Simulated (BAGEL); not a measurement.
# singlet [SiNH4O2]+: a chain of runs

We compute the energy (singlet [SiNH4O2]+, HF/def2-SV(P)), then a single-point energy (doublet SiNH4O2, NEVPT2(3,3)/def2-SV(P)), then the energy (doublet SiNH4O2, CASPT2(3,3)/def2-SV(P)) of H4NO2Si. 

Program for the calculation: BAGEL 1.2.2.

5 further runs of the same task are left out: 5 set aside as unsound or not needed.

**1. The structure to begin with**

[SiNH4O2]+ has 8 atoms, charge +1, and is taken as a singlet. As SMILES of the parent species, `N[Si](O)O`. One bond was lengthened or shortened from a relaxed shape. That shape belongs to the parent species and isn't relaxed for this state.

Bond lengths: N1–Si2 1.700 Å, Si2–O3 1.651 Å, Si2–O4 1.651 Å, N1–H5 1.006 Å, N1–H6 1.157 Å, O3–H7 0.958 Å, O4–H8 0.958 Å. Angles: N1–Si2–O3 104.3°, N1–Si2–O4 104.3°, O3–Si2–O4 116.1°, Si2–N1–H5 120.9°, Si2–N1–H6 120.9°, Si2–O3–H7 115.7°, Si2–O4–H8 115.7°, H5–N1–H6 112.9°.

**2. The energy at HF/def2-SV(P) (density fitting with svp-jkfit) (run 1)**

calc.json

```json
{ "bagel": [

{
  "title": "molecule",
  "basis": "def2-sv_p_.json",
  "df_basis": "svp-jkfit",
  "angstrom": true,
  "geometry": [
    { "atom": "N", "xyz": [   -0.350194,    1.236947,    0.132119 ] },
    { "atom": "Si", "xyz": [    0.243806,   -0.273653,   -0.373181 ] },
    { "atom": "O", "xyz": [    1.789406,   -0.318353,    0.205419 ] },
    { "atom": "O", "xyz": [   -0.808694,   -1.364753,    0.280719 ] },
    { "atom": "H", "xyz": [    0.219006,    2.063947,    0.067919 ] },
    { "atom": "H", "xyz": [   -1.483600,    1.467400,    0.110500 ] },
    { "atom": "H", "xyz": [    2.398706,   -0.878053,   -0.278081 ] },
    { "atom": "H", "xyz": [   -0.881594,   -2.201053,   -0.181381 ] }
  ]
},
{ "title": "hf", "charge": 1 },
{ "title": "print", "file": "orbitals.molden", "orbitals": true }

]}
```

The basis set def2-SV(P) is read from a file made from the Basis Set Exchange's data (not shown).

The run is started by

```
BAGEL_NUM_THREADS=1 BAGEL calc.json > calc.out
```

Standard output:

```text
* using 1 threads per process

  ===============================================================
  ===============================================================

  *** Geometry ***

  { "atom" : "N", "xyz" : [     -0.661771,      2.337491,      0.249669 ] },
  { "atom" : "Si", "xyz" : [      0.460727,     -0.517129,     -0.705210 ] },
  { "atom" : "O", "xyz" : [      3.381487,     -0.601600,      0.388186 ] },
  { "atom" : "O", "xyz" : [     -1.528210,     -2.579009,      0.530482 ] },
  { "atom" : "H", "xyz" : [      0.413861,      3.900295,      0.128348 ] },
  { "atom" : "H", "xyz" : [     -2.803598,      2.772984,      0.208815 ] },
  { "atom" : "H", "xyz" : [      4.532897,     -1.659280,     -0.525497 ] },
  { "atom" : "H", "xyz" : [     -1.665971,     -4.159387,     -0.342760 ] },

  Number of auxiliary basis functions:      431

  Since a DF basis is specified, we compute 2- and 3-index integrals:
    o Being stored without compression. Storage requirement is 0.016 GB

  Number of basis functions:       68
  Number of electrons      :       41

    * METHOD: MOLECULE                             0.17

  *** RHF ***

  === Nuclear Repulsion ===
   176.1074217094

      * DIIS with orbital gradients will be used.

  === RHF iteration (def2-sv_p_.json) ===
      0       -494.60041382          0.02972175           0.03
      1       -494.78191334          0.02147804           0.03
      2       -494.92886401          0.00147725           0.03
      3       -494.93018699          0.00036342           0.03
      4       -494.93027578          0.00021310           0.03
      5       -494.93030120          0.00006430           0.03
      6       -494.93030877          0.00002329           0.04
      7       -494.93030964          0.00000686           0.04
      8       -494.93030970          0.00000363           0.03
      9       -494.93030971          0.00000109           0.03
     10       -494.93030971          0.00000036           0.03
     11       -494.93030971          0.00000022           0.04
     12       -494.93030971          0.00000006           0.04
     13       -494.93030971          0.00000003           0.04
     14       -494.93030971          0.00000001           0.04
    * SCF iteration converged.

    * Permanent dipole moment:
           (    0.019074,     0.302647,     2.091731) a.u.

    * METHOD: HF                                   0.61

    * METHOD: PRINT                                0.01

  ===============================================================
```

It took 1.2 s on 1 thread of Intel Xeon 6975P-C (Granite Rapids), shared host; peak memory 0.14 GiB.

**3. Doublet neutral SiNH4O2: a single-point energy at NEVPT2(3,3)/def2-SV(P) (density fitting with svp-jkfit) (run 2)**

input.json

```json
{ "bagel": [

{
  "title": "molecule",
  "basis": "def2-sv_p_.json",
  "df_basis": "svp-jkfit",
  "angstrom": "true",
  "geometry": [
    { "atom": "N", "xyz": [      -0.350194,       1.236947,       0.132119 ] },
    { "atom": "Si", "xyz": [       0.243806,      -0.273653,      -0.373181 ] },
    { "atom": "O", "xyz": [       1.789406,      -0.318353,       0.205419 ] },
    { "atom": "O", "xyz": [      -0.808694,      -1.364753,       0.280719 ] },
    { "atom": "H", "xyz": [       0.219006,       2.063947,       0.067919 ] },
    { "atom": "H", "xyz": [      -1.483600,       1.467400,       0.110500 ] },
    { "atom": "H", "xyz": [       2.398706,      -0.878053,      -0.278081 ] },
    { "atom": "H", "xyz": [      -0.881594,      -2.201053,      -0.181381 ] }
  ]
},

{ "title": "hf", "charge": 1 },

{
  "title": "casscf",
  "nstate": 1,
  "nact": 3,
  "nclosed": 19,
  "charge": 0,
  "nspin": 1,
  "active": [11, 21, 23],
  "maxiter": 200,
  "natocc": "true"
},

{
  "title": "nevpt2",
  "nstate": 1,
  "nact": 3,
  "nclosed": 19,
  "charge": 0,
  "nspin": 1,
  "active": [11, 21, 23],
  "maxiter": 200,
  "natocc": "true",
  "ncore": 8
},

{ "title": "print", "file": "orbitals.molden", "orbitals": "true" }

]}
```

The basis set def2-SV(P) is read from a file made from the Basis Set Exchange's data (not shown).

The run is started by

```
BAGEL_NUM_THREADS=1 BAGEL input.json > input.out
```

Standard output:

```text
* using 1 threads per process

  ===============================================================
  ===============================================================

  *** Geometry ***

  { "atom" : "N", "xyz" : [     -0.661771,      2.337491,      0.249669 ] },
  { "atom" : "Si", "xyz" : [      0.460727,     -0.517129,     -0.705210 ] },
  { "atom" : "O", "xyz" : [      3.381487,     -0.601600,      0.388186 ] },
[... 4 lines of this table left out ...]
  { "atom" : "H", "xyz" : [     -1.665971,     -4.159387,     -0.342760 ] },

  Number of auxiliary basis functions:      431

  Since a DF basis is specified, we compute 2- and 3-index integrals:
    o Being stored without compression. Storage requirement is 0.016 GB

  Number of basis functions:       68
  Number of electrons      :       41

    * METHOD: MOLECULE                             0.18

  *** RHF ***

  === Nuclear Repulsion ===
   176.1074217094

      * DIIS with orbital gradients will be used.

  === RHF iteration (def2-sv_p_.json) ===
      0       -494.60041382          0.02972175           0.04
      1       -494.78191334          0.02147804           0.04
      2       -494.92886401          0.00147725           0.04
[... 11 lines of this table left out ...]
     14       -494.93030971          0.00000001           0.04
    * SCF iteration converged.

    * Permanent dipole moment:
           (    0.019074,     0.302647,     2.091731) a.u.

    * METHOD: HF                                   0.68

  ---------------------------
      CASSCF calculation
  ---------------------------

    ==== Active orbitals : =====
         Orbital 11
         Orbital 21
         Orbital 23
    ============================

    * nstate   :      1
    * nclosed  :     19
    * nact     :      3
    * nvirt    :     46
  === CASSCF iteration (def2-sv_p_.json) ===

    * Using the second-order algorithm

      0  0      -495.17283412     1.64e-02      0.02

      1  0      -495.20757096     9.91e-04      0.22
[... 23 lines of this table left out ...]
     13  0      -495.23040598     7.02e-09      0.22

    * Second-order optimization converged. *

     guess   0:   closed 1..                  open .1.

  === FCI iteration ===

      0  0      -495.20724931     6.32e-02      0.00
      1  0      -495.23037244     1.89e-03      0.00
      2  0      -495.23040574     1.55e-04      0.00
      3  0      -495.23040597     1.43e-05      0.00
      4  0      -495.23040598     3.39e-07      0.00
      5  0      -495.23040598     5.99e-09      0.00
      6  0 *    -495.23040598     1.29e-11      0.00

     * ci vector, state   0, <S^2> = 0.7500
       2a.     0.9926164066
       .a2     0.1211813525

    * METHOD: CASSCF                               3.20

    * freezing 8 orbitals

  === DF-NEVPT2 calculation ===

    * 3-index integral transformation done
    * assembly done

      NEVPT2 correlation energy:   -0.5783194081      0.13

          (+0)     -0.4781518397
          (+0)'    -0.0264631244
          (+1)     -0.0210271993
          (+1)'    -0.0007013871
          (+2)     -0.0003455258
          (-1)     -0.0460079892
          (-1)'    -0.0007338373
          (-2)     -0.0048885053

      NEVPT2 total energy:       -495.8087253831

    * METHOD: NEVPT2                               0.23

    * METHOD: PRINT                                0.01

  ===============================================================
```

It took 4.8 s on 1 thread of Intel Xeon 6975P-C (Granite Rapids), shared host; peak memory 0.14 GiB.

**4. Doublet neutral SiNH4O2: the energy at CASPT2(3,3)/def2-SV(P) (density fitting with svp-jkfit) (run 3)**

job.json

```json
{ "bagel" : [

{
  "title" : "molecule",
  "basis" : "def2-sv_p_.json",
  "df_basis" : "svp-jkfit",
  "angstrom" : true,
  "geometry" : [
    { "atom" : "N", "xyz" : [      -0.350194,       1.236947,       0.132119 ] },
    { "atom" : "Si", "xyz" : [       0.243806,      -0.273653,      -0.373181 ] },
    { "atom" : "O", "xyz" : [       1.789406,      -0.318353,       0.205419 ] },
    { "atom" : "O", "xyz" : [      -0.808694,      -1.364753,       0.280719 ] },
    { "atom" : "H", "xyz" : [       0.219006,       2.063947,       0.067919 ] },
    { "atom" : "H", "xyz" : [      -1.483600,       1.467400,       0.110500 ] },
    { "atom" : "H", "xyz" : [       2.398706,      -0.878053,      -0.278081 ] },
    { "atom" : "H", "xyz" : [      -0.881594,      -2.201053,      -0.181381 ] }
  ]
},

{ "title" : "hf", "charge" : 1 },

{ "title" : "casscf", "nstate" : 1, "nact" : 3, "nclosed" : 19, "nspin" : 1, "active" : [11, 21, 23], "maxiter" : 200, "natocc" : true },

{ "title" : "print", "file" : "orbitals.molden", "orbitals" : true },

{ "title" : "smith", "method" : "caspt2", "ms" : true, "xms" : true, "sssr" : true, "shift" : 0.2, "shift_imag" : true, "ncore" : 8 }

]}
```

The basis set def2-SV(P) is read from a file made from the Basis Set Exchange's data (not shown).

The run is started by

```
BAGEL_NUM_THREADS=1 BAGEL job.json > job.out
```

Standard output:

```text
* using 1 threads per process

  ===============================================================
  ===============================================================

  *** Geometry ***

  { "atom" : "N", "xyz" : [     -0.661771,      2.337491,      0.249669 ] },
  { "atom" : "Si", "xyz" : [      0.460727,     -0.517129,     -0.705210 ] },
  { "atom" : "O", "xyz" : [      3.381487,     -0.601600,      0.388186 ] },
[... 4 lines of this table left out ...]
  { "atom" : "H", "xyz" : [     -1.665971,     -4.159387,     -0.342760 ] },

  Number of auxiliary basis functions:      431

  Since a DF basis is specified, we compute 2- and 3-index integrals:
    o Being stored without compression. Storage requirement is 0.016 GB

  Number of basis functions:       68
  Number of electrons      :       41

    * METHOD: MOLECULE                             0.19

  *** RHF ***

  === Nuclear Repulsion ===
   176.1074217094

      * DIIS with orbital gradients will be used.

[... 6 lines left out ...]
    * SCF iteration converged.
[... 1 line left out ...]
    * Permanent dipole moment:
[... 28 lines left out ...]
    * Second-order optimization converged. *
[... 13 lines left out ...]
     * ci vector, state   0, <S^2> = 0.7500
[... 16 lines left out ...]
    * Zeroth order energy : state  0       -1.3775792596
[... 3 lines left out ...]
      -------------------------------------------  CASPT2 iteration  ---------------------------------------------------
       #      aibj      arbs      arbi      airj      risj      airs      arst      rist         Etot      error   time
      ------------------------------------------------------------------------------------------------------------------

       0  -0.47772  -0.00585  -0.04830  -0.02313  -0.00048  -0.02368  -0.00072  -0.00065   -0.5805444  0.0019690   0.06
       1  -0.47790  -0.00591  -0.04846  -0.02325  -0.00052  -0.02419  -0.00075  -0.00069   -0.5816688  0.0003479   0.05
       2  -0.47793  -0.00591  -0.04844  -0.02325  -0.00052  -0.02422  -0.00075  -0.00069   -0.5817132  0.0000757   0.05
       3  -0.47793  -0.00591  -0.04844  -0.02325  -0.00053  -0.02422  -0.00075  -0.00069   -0.5817150  0.0000173   0.06
       4  -0.47793  -0.00591  -0.04844  -0.02325  -0.00053  -0.02422  -0.00075  -0.00069   -0.5817151  0.0000038   0.05
       5  -0.47793  -0.00591  -0.04844  -0.02325  -0.00053  -0.02422  -0.00075  -0.00069   -0.5817151  0.0000008   0.05

      ------------------------------------------------------------------------------------------------------------------

    * CASPT2 energy : state  0     -495.8144267484
        w/o shift correction       -495.8121210704
        reference weight              0.8566317648

    * METHOD: SMITH                                0.45

  ===============================================================
```

Wall time 5.1 s (1 thread of Intel Xeon 6975P-C (Granite Rapids), shared host); peak memory 0.14 GiB.

**5. Outcome**

| quantity | value |
| --- | --- |
| run 1, HF/def2-SV(P): total energy | -494.93031 Eh |
| run 1, HF/def2-SV(P): HOMO energy | -17.49 eV |
| run 1, HF/def2-SV(P): LUMO energy | -6.59 eV |
| run 1, HF/def2-SV(P): HOMO–LUMO gap | 10.90 eV |
| doublet neutral SiNH4O2, run 2: total energy | -495.80873 Eh |
| doublet neutral SiNH4O2, run 3: total energy | -495.81443 Eh |
